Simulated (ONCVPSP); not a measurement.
# Br, ONCV: a sweep of the dvloc0

Aim: generate and test one potential in full, then change the dvloc0 and see what happens to hardness, ghosts and transferability.

The numbers are computed with ONCVPSP 4.0.1 (PBE, scalar-relativistic, spin-unpolarised reference atom).

1 further run of the same task is left out (set aside as unsound or not needed).

## Step 1: Starting point

Typed settings, in words:

| Quantity | Value |
| --- | --- |
| element | bromine (Br, Z = 35) |
| type | optimised norm-conserving Vanderbilt (ONCV) |
| frozen core | [Ar] |
| valence charge | 17 |
| reference configuration | 3d10 4s2 4p5 |
| partial waves | 4s: rc 1.50 bohr, ncon 4, nbas 7, qcut 4.4 1/bohr, 2 projectors, debl 1.9 Ha; 4p: rc 1.75 bohr, ncon 4, nbas 7, qcut 4.4 1/bohr, 2 projectors, debl 1.7 Ha; 3d: rc 1.10 bohr, ncon 5, nbas 10, qcut 14 1/bohr, 2 projectors, debl 2 Ha |
| local potential | polynomial inside 1.05 bohr (lpopt 5, dvloc0 -1 Ha) |
| core correction | polynomial model core, fcfact 0.5 |

An earlier all-electron run gives the scale for the radii.

All-electron outer shells of the reference configuration (PBE, scalar-relativistic, ld1.x):

```csv
shell,level (eV),outermost node (bohr),outermost maximum (bohr)
3s,-238.08,0.23,0.48
3p,-173.49,0.21,0.48
3d,-66.72,–,0.43
4s,-20.13,0.67,1.41
4p,-7.86,0.70,1.66
```

## Step 2: Generation of the first potential

Input file Br.dat:

```
# ATOM AND REFERENCE CONFIGURATION
# atsym  z   nc   nv     iexc    psfile
  Br 35.00    5    3        4      upf
#
#   n    l    f
    1    0    2.00
    2    0    2.00
    2    1    6.00
    3    0    2.00
    3    1    6.00
    3    2   10.00
    4    0    2.00
    4    1    5.00
#
# PSEUDOPOTENTIAL AND OPTIMIZATION
# lmax
    2
#
#   l,   rc,      ep,       ncon, nbas, qcut
    0    1.50    0.00    4    7    4.40
    1    1.75    0.00    4    7    4.40
    2    1.10    0.00    5   10   14.00
#
# LOCAL POTENTIAL
# lloc, lpopt,  rc(5),   dvloc0
    4    5    1.05   -1.00
#
# VANDERBILT-KLEINMAN-BYLANDER PROJECTORs
# l, nproj, debl
    0    2    1.90
    1    2    1.70
    2    2    2.00
#
# MODEL CORE CHARGE
# icmod, fcfact, rcfact
    1    0.50    0.00
#
# LOG DERIVATIVE ANALYSIS
# epsh1, epsh2, depsh
   -4.00    5.00    0.02
#
# OUTPUT GRID
# rlmax, drl
    6.00    0.01
#
# TEST CONFIGURATIONS
# ncnf
    4
# nvcnf
#   n    l    f
    3
    3    2   10.00
    4    0    2.00
    4    1    4.00
#
    3
    3    2   10.00
    4    0    2.00
    4    1    3.00
#
    3
    3    2   10.00
    4    0    2.00
    4    1    2.00
#
    3
    3    2   10.00
    4    0    2.00
    4    1    4.50
#
```

Launch:

```console
$ oncvpsp.x < Br.dat > Br.out
```

What the program wrote to Br.out (without the consistency checks and plot data):

```text
ONCVPSP  (Optimized Norm-Conservinng Vanderbilt PSeudopotential)
scalar-relativistic version 4.0.1

#   n    l    f        energy (Ha)
    1    0    2.00    -4.8943222E+02
    2    0    2.00    -6.3690277E+01
    2    1    6.00    -5.6173473E+01
    3    0    2.00    -8.7490983E+00
    3    1    6.00    -6.3757134E+00
    3    2   10.00    -2.4518416E+00
    4    0    2.00    -7.3992800E-01
    4    1    5.00    -2.8883916E-01

Reference configufation results
  iterations    24
  all-electron total energy (Ha)   -2.60641272D+03

Begin loop to  construct optimized pseudo wave functions
and semi-local pseudopoentials for all angular momenta

   Wellstate for l =  0  n =  5
     eigenvalue =   1.1601
     asymptotic potential =   1.6601
     half-point radius =  2.6892

Calculating optimized projector #   1

 for l=   0

    Fraction of norm inside rc  0.430458
    Optimizing pswf for qcut=   4.41 a_B^-1,  ecut=   9.70 Ha
    Residual kinetic energy error=  6.01D-03 Ha

    Energy error per electron        Cutoff
         Ha          eV             Ha
         0.01000     0.27211        8.82
         0.00100     0.02721       25.80
         0.00010     0.00272       49.84
         0.00001     0.00027       58.16

Calculating optimized projector #   2

 for l=   0

    Fraction of norm inside rc  0.168656
    Optimizing pswf for qcut=   4.41 a_B^-1,  ecut=   9.70 Ha
    Residual kinetic energy error=  8.89D-03 Ha

    Energy error per electron        Cutoff
         Ha          eV             Ha
         0.01000     0.27211        9.51
         0.00100     0.02721       22.34
         0.00010     0.00272       67.11
         0.00001     0.00027       81.38

   Wellstate for l =  1  n =  6
     eigenvalue =   1.4112
     asymptotic potential =   1.9112
     half-point radius =  4.7597

Calculating optimized projector #   1

 for l=   1

    Fraction of norm inside rc  0.389894
    Optimizing pswf for qcut=   4.39 a_B^-1,  ecut=   9.64 Ha
    Residual kinetic energy error=  1.45D-03 Ha

    Energy error per electron        Cutoff
         Ha          eV             Ha
         0.01000     0.27211        3.56
         0.00100     0.02721       11.03
         0.00010     0.00272       40.84
         0.00001     0.00027       49.05

Calculating optimized projector #   2

 for l=   1

    Fraction of norm inside rc  0.099589
    Optimizing pswf for qcut=   4.39 a_B^-1,  ecut=   9.64 Ha
    Residual kinetic energy error=  1.84D-03 Ha

    Energy error per electron        Cutoff
         Ha          eV             Ha
         0.01000     0.27211        4.18
         0.00100     0.02721       11.07
         0.00010     0.00272       25.09
         0.00001     0.00027       49.14

WARNING wellstate: negative energy specified for n= 4 l=  2
WARNING scattering state with energy  0.25000000
WARNING will be used for the first projector

   Wellstate for l =  2  n =  4
     eigenvalue =   0.2500
     asymptotic potential =   0.7500
     half-point radius =  5.8198

Calculating optimized projector #   1

 for l=   2

    Fraction of norm inside rc  0.940765
    Optimizing pswf for qcut=  14.00 a_B^-1,  ecut=  98.05 Ha
    Residual kinetic energy error=  1.66D-04 Ha

    Energy error per electron        Cutoff
         Ha          eV             Ha
         0.01000     0.27211       79.32
         0.00100     0.02721       89.55
         0.00010     0.00272      118.84
         0.00001     0.00027      306.37

Calculating optimized projector #   2

 for l=   2

    Fraction of norm inside rc  0.016398
    Optimizing pswf for qcut=  14.00 a_B^-1,  ecut=  98.05 Ha
    Residual kinetic energy error=  2.39D-05 Ha

    Energy error per electron        Cutoff
         Ha          eV             Ha
         0.01000     0.27211       60.80
         0.00100     0.02721       78.52
         0.00010     0.00272       90.78
         0.00001     0.00027      121.91

Construct Vanderbilt / Kleinmman-Bylander projectors

B matrix Hermiticity error, ll=   0
   1   2    1.9344E-04

  Orthonormal projector coefficients  1.1968E+01  1.7154E+00

B matrix Hermiticity error, ll=   1
   1   2   -9.6791E-05

  Orthonormal projector coefficients  7.4829E+00  9.2948E-01

B matrix Hermiticity error, ll=   2
   1   2    2.4473E-04

  Orthonormal projector coefficients -2.0791E+01 -6.5734E+00

Model core correction analysis
  based on d2Exc/dn_idn_j

d2excae - all-electron derivatives

   -4.098671D-02   -5.740833D-03   -3.128242D-03
   -5.855741D-03   -2.255788D-02   -1.395564D-02
   -3.255429D-03   -1.495962D-02   -9.623909D-03

d2excps - pseudofunction derivatives with no core correction

   -6.193365D-02   -6.245849D-03   -3.277049D-03
   -6.361067D-03   -2.355697D-02   -1.433987D-02
   -3.404659D-03   -1.534742D-02   -9.688360D-03

rms 2nd derivative error    6.997059E-03

Polynomial model core charge

d2excps - pseudofunction derivatives with core correction

   -4.479114D-02   -5.305708D-03   -2.791297D-03
   -5.420560D-03   -2.253450D-02   -1.388204D-02
   -2.918430D-03   -1.488595D-02   -9.502613D-03

rms 2nd derivative error    1.295530E-03

Pseudoatom total energy -148.010403

Diagnostic tests using Vanderbilt-Kleinman-Bylander pseudopotentials
  1 or more projectors used as specified by nproj input data

   l    rcore       rmatch      e in        delta e   norm test  slope test

   0   1.5024454   1.5480629  -0.7399280  -0.0000073   1.0000501   1.0000801
   0   1.5024454   1.5480629   1.1600720  -0.0000082   1.0004561   1.0004561

   1   1.7552791   1.8085732  -0.2888392  -0.0000015   1.0000376   1.0000625
   1   1.7552791   1.8085732   1.4111608   0.0000007   1.0002205   1.0002205

   2   1.1007880   1.1342103  -2.4518416  -0.0000133   1.0002849   1.0003123
   2   1.1007880   1.1342103   0.2500000   0.0000524   1.0003771   1.0003771

 Testing for bound ghosts
   n   l    E NL Schr. Eq   E Basis Diag.   E Cutoff

   1   0       -0.739935       -0.736696     82.80

   2   1       -0.288841       -0.282309     71.74

   3   2       -2.451855       -2.451793    458.60

 Testing for highly-localized positive-energy ghosts
       l    <radius>/rc     E Basis Diag.   E Cutoff

       0        0.223810        1.671337     82.80  WARNING - GHOST(+)

       1        0.920406        6.505020     71.74  WARNING - GHOST(+)

Test configuration 0

   n   l     f        eae           eps        diff
   1   0  2.0000 -489.43222259
   2   0  2.0000  -63.69027665
   2   1  6.0000  -56.17347329
   3   0  2.0000   -8.74909825
   3   1  6.0000   -6.37571341
   3   2 10.0000   -2.45184156   -2.45185485   -1.33D-05
   4   0  2.0000   -0.73992800   -0.73993529   -7.29D-06
   4   1  5.0000   -0.28883916   -0.28884064   -1.49D-06

    Total energies and differences
      AE_ref= -2.60641272D+03  AE_tst= -2.60641272D+03  dif=  0.00D+00
      PS_ref= -1.48010403D+02  PS_tst= -1.48010403D+02  dif= -1.17D-11
      PSP excitation error=  1.17D-11

Test configuration 1

   n   l     f        eae           eps        diff
   1   0  2.0000 -489.85009186
   2   0  2.0000  -64.10483209
   2   1  6.0000  -56.58846601
   3   0  2.0000   -9.16127904
   3   1  6.0000   -6.78781641
   3   2 10.0000   -2.86339271   -2.86129147    2.10D-03
   4   0  2.0000   -1.11700682   -1.11698487    2.19D-05
   4   1  4.0000   -0.64203818   -0.64204746   -9.28D-06

    Total energies and differences
      AE_ref= -2.60641272D+03  AE_tst= -2.60595137D+03  dif=  4.61D-01
      PS_ref= -1.48010403D+02  PS_tst= -1.47548964D+02  dif=  4.61D-01
      PSP excitation error= -8.50D-05

Test configuration 2

   n   l     f        eae           eps        diff
   1   0  2.0000 -490.33541981
   2   0  2.0000  -64.58373501
   2   1  6.0000  -57.06818863
   3   0  2.0000   -9.63552652
   3   1  6.0000   -7.26187731
   3   2 10.0000   -3.33636511   -3.33072127    5.64D-03
   4   0  2.0000   -1.53753508   -1.53748155    5.35D-05
   4   1  3.0000   -1.03727758   -1.03731057   -3.30D-05

    Total energies and differences
      AE_ref= -2.60641272D+03  AE_tst= -2.60511493D+03  dif=  1.30D+00
      PS_ref= -1.48010403D+02  PS_tst= -1.46712366D+02  dif=  1.30D+00
      PSP excitation error= -2.46D-04

Test configuration 3

   n   l     f        eae           eps        diff
   1   0  2.0000 -490.87923066
   2   0  2.0000  -65.11756358
   2   1  6.0000  -57.60327114
   3   0  2.0000  -10.16203841
   3   1  6.0000   -7.78806765
   3   2 10.0000   -3.86086265   -3.85025793    1.06D-02
   4   0  2.0000   -1.99197313   -1.99192366    4.95D-05
   4   1  2.0000   -1.46583636   -1.46594988   -1.14D-04

    Total energies and differences
      AE_ref= -2.60641272D+03  AE_tst= -2.60386608D+03  dif=  2.55D+00
      PS_ref= -1.48010403D+02  PS_tst= -1.45463241D+02  dif=  2.55D+00
      PSP excitation error= -5.23D-04

Test configuration 4

   n   l     f        eae           eps        diff
   1   0  2.0000 -489.63191892
   2   0  2.0000  -63.88867311
   2   1  6.0000  -56.37204422
   3   0  2.0000   -8.94656635
   3   1  6.0000   -6.57315451
   3   2 10.0000   -2.64906866   -2.64819961    8.69D-04
   4   0  2.0000   -0.92220411   -0.92219823    5.88D-06
   4   1  4.5000   -0.45943829   -0.45944291   -4.62D-06

    Total energies and differences
      AE_ref= -2.60641272D+03  AE_tst= -2.60622623D+03  dif=  1.86D-01
      PS_ref= -1.48010403D+02  PS_tst= -1.47823872D+02  dif=  1.87D-01
      PSP excitation error= -3.64D-05
```

Wall time 4.1 s (1 thread, shared host).

The projector energies used in the d channel were -2.452, 0.250 Ha; the program set a typed value aside.

All-electron and pseudo partial waves u(r) = r·R(r), from the program's wave files:

```
r (bohr)    4p AE   4p PS
   0.088   0.2041  0.0043
   0.175   0.0735  0.0170
   0.262  -0.1657  0.0387
   0.350  -0.3116  0.0700
   0.438  -0.3323  0.1102
   0.525  -0.2636  0.1571
   0.612  -0.1453  0.2093
   0.700  -0.0052  0.2654
   0.788   0.1362  0.3237
   0.875   0.2661  0.3828
   0.962   0.3810  0.4429
   1.050   0.4796  0.5040
   1.138   0.5605  0.5636
   1.225   0.6241  0.6184
   1.312   0.6727  0.6658
   1.400   0.7081  0.7035
   1.487   0.7313  0.7292
   1.575   0.7444  0.7439
   1.662   0.7488  0.7487
   1.750   0.7460  0.7459
   1.838   0.7372  0.7371
   1.925   0.7237  0.7237
   2.012   0.7067  0.7066
   2.100   0.6865  0.6865
   2.188   0.6641  0.6641
   2.275   0.6405  0.6405
```

Densities times 4π (e/bohr³); a dash where the program caps the true core:

```
r (bohr)  pseudo valence  true core  model core
   0.088           1.219          –       82.38
   0.262           45.39        260       76.99
   0.438           92.53       90.3       57.37
   0.612            51.7       36.4       30.38
   0.788           16.12      10.52       10.42
   0.962           6.461      2.739       2.739
   1.138           3.789     0.6711      0.6711
   1.312           2.746     0.1649      0.1649
   1.487           2.107    0.04021     0.04021
   1.662           1.593   0.009809    0.009809
   1.838           1.175   0.002391    0.002391
   2.012          0.8544  0.0005963   0.0005963
   2.188           0.611  0.0001474   0.0001474
```

## Step 3: The configuration tests of the same run

The tests as a table, with energies relative to 3d10 4s2 4p5.

| valence configuration | charge | ΔE all-electron (eV) | error AE − PS (meV) |
| --- | --- | --- | --- |
| 3d10 4s2 4p4 | +1 | 12.554 | -2.3 |
| 3d10 4s2 4p3 | +2 | 35.315 | -6.7 |
| 3d10 4s2 4p2 | +3 | 69.298 | -14 |
| 3d10 4s2 4p4.5 | +0.5 | 5.075 | -1.0 |

## Step 4: Logarithmic derivatives

Taken from the files of the generation run. The phase is arctan(r·R′/R) of the radial function R, unwrapped, with energies in Ha. A pole is an energy at which the radial function vanishes at the test radius. The pseudo phase is shifted by a multiple of π to meet the all-electron one at the reference energy. Levels narrower than the energy grid can be missing from the poles. The last column is the largest difference on the grid between −0.5 and +0.5 Ha.

```tsv
channel	radius (bohr)	reference (Ha)	poles AE	poles PS	window around the reference with phases within 0.05 rad (Ha)	largest difference near zero (rad)
s	1.52	-0.74	2.35	2.36	the whole range	0.000
p	1.78	-0.29	1.76	1.76	below 4.1	0.000
d	1.11	-2.45	-1.86	-1.86	the whole range	0.000
```

Phases (rad) along the scan:

```
E (Ha)    s AE    s PS    d AE    d PS
 -3.98   1.145   1.142   0.779   0.779
 -3.50   1.075   1.073   0.391   0.391
 -3.02   0.970   0.968  -0.476  -0.476
 -2.54   0.799   0.797  -1.195  -1.195
 -2.06   0.495   0.493  -1.496  -1.496
 -1.58  -0.025  -0.026  -1.651  -1.651
 -1.10  -0.608  -0.608  -1.753  -1.753
 -0.62  -0.990  -0.990  -1.837  -1.837
 -0.14  -1.202  -1.202  -1.916  -1.916
  0.34  -1.330  -1.330  -2.000  -2.000
  0.82  -1.414  -1.415  -2.099  -2.099
  1.30  -1.476  -1.476  -2.225  -2.225
  1.78  -1.524  -1.522  -2.395  -2.394
  2.26  -1.564  -1.563  -2.631  -2.629
  2.74  -1.600  -1.599  -2.946  -2.943
  3.22  -1.634  -1.632  -3.312  -3.307
  3.70  -1.669  -1.667  -3.649  -3.643
  4.18  -1.706  -1.703  -3.907  -3.901
  4.66  -1.750  -1.746  -4.091  -4.085
```

## Step 5: Convergence and ghost test

Read off the output, the cutoffs (Ha) at which the residual kinetic energy of the hardest occupied pseudo-wave falls to 1 and 0.1 mHa per electron: 90 Ha and 119 Ha.

The program's own ghost test: no bound ghost flagged; GHOST(+) flagged for s at 45.5 eV, p at 177.0 eV.

Cutoff (Ha) at which the first wave of each channel reaches a given error (Ha per electron):

```
  error     s     p      d
1.0e-02   8.8   3.6   79.3
3.2e-03  11.8   6.7   84.6
1.0e-03  25.8  11.0   89.6
3.2e-04  43.8  26.3   94.9
1.0e-04  49.8  40.8  118.8
3.2e-05  54.1  45.5  265.8
1.0e-05  58.2  49.1  306.4
```

[end of part 1 of 2]
